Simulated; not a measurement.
# CdAu: the cost of one run

Computed with an electronic-structure code (DFT PBE, scalar-relativistic, plane waves, PAW, unless a step's input says otherwise).

The COD cell was measured well above room temperature, so it is larger than a cold one.

1 further run of the same task is left out (set aside as unsound or not needed).

## Step 1: The structure to begin with

Symmetry: Pm-3m, No. 221, cubic system. The conventional cell has a = 3.340 Å, b = 3.340 Å, c = 3.340 Å, α = 90.00°, β = 90.00°, γ = 90.00°. Cd (site symmetry m-3m) has 8 Au at 2.89 Å as nearest neighbours. Au (site symmetry m-3m) has 8 Cd at 2.89 Å as nearest neighbours.

Coordinates:

```cif
data_structure
_symmetry_space_group_name_H-M 'Pm-3m'
_symmetry_Int_Tables_number 221
_cell_length_a 3.3400
_cell_length_b 3.3400
_cell_length_c 3.3400
_cell_angle_alpha 90.000
_cell_angle_beta 90.000
_cell_angle_gamma 90.000
_cell_volume 37.26
loop_
_atom_site_label
_atom_site_type_symbol
_atom_site_symmetry_multiplicity
_atom_site_Wyckoff_symbol
_atom_site_fract_x
_atom_site_fract_y
_atom_site_fract_z
_atom_site_occupancy
Cd1 Cd 1 b 0.50000 0.50000 0.50000 1
Au1 Au 1 a 0.00000 0.00000 0.00000 1
```

The structure comes from the Crystallography Open Database.

## Step 2: Random moves and strain, cell strained

The change: strain xx, yy, zz, yz, xz, xy = -0.7, -0.2, -0.1, +0.2, +0.3, +1.0 %; atoms moved by 0.06 Å root mean square, at most 0.06 Å.

The input, input.yaml:

```yaml
crystal:
  lattice:
    - [3.3156848, 0.0334, 0.0095524]
    - [0.0334, 3.334155, 0.0056112]
    - [0.0095524, 0.0056112, 3.3355912]
  atoms:
    - { symbol: Cd, position: [0.4836407186, 0.5013802395, 0.4927065868] }
    - { symbol: Au, position: [0.0163592814, -0.0013802395, 0.0072934132] }
basis:
  ecutwfc: 420
kpoints:
  mp_grid: { grid: [12, 12, 12] }
hamiltonian:
  xc: pbe
scf:
  occupations: { method: gaussian, width: 0.1 }
output:
  forces: true
  stress: true
  eigenvalues: true
```

The run is started by

```bash
$ dft run input.yaml --threads 1 --pin off --max-ram 1331MiB --backend cpu --events-out ev --progress --plain --runs-dir out
```

**Question.** How long does this run take on 1 thread of an Arm CPU, shared host, and how much memory does it need?

About 53 s, with a peak of 0.88 GiB.
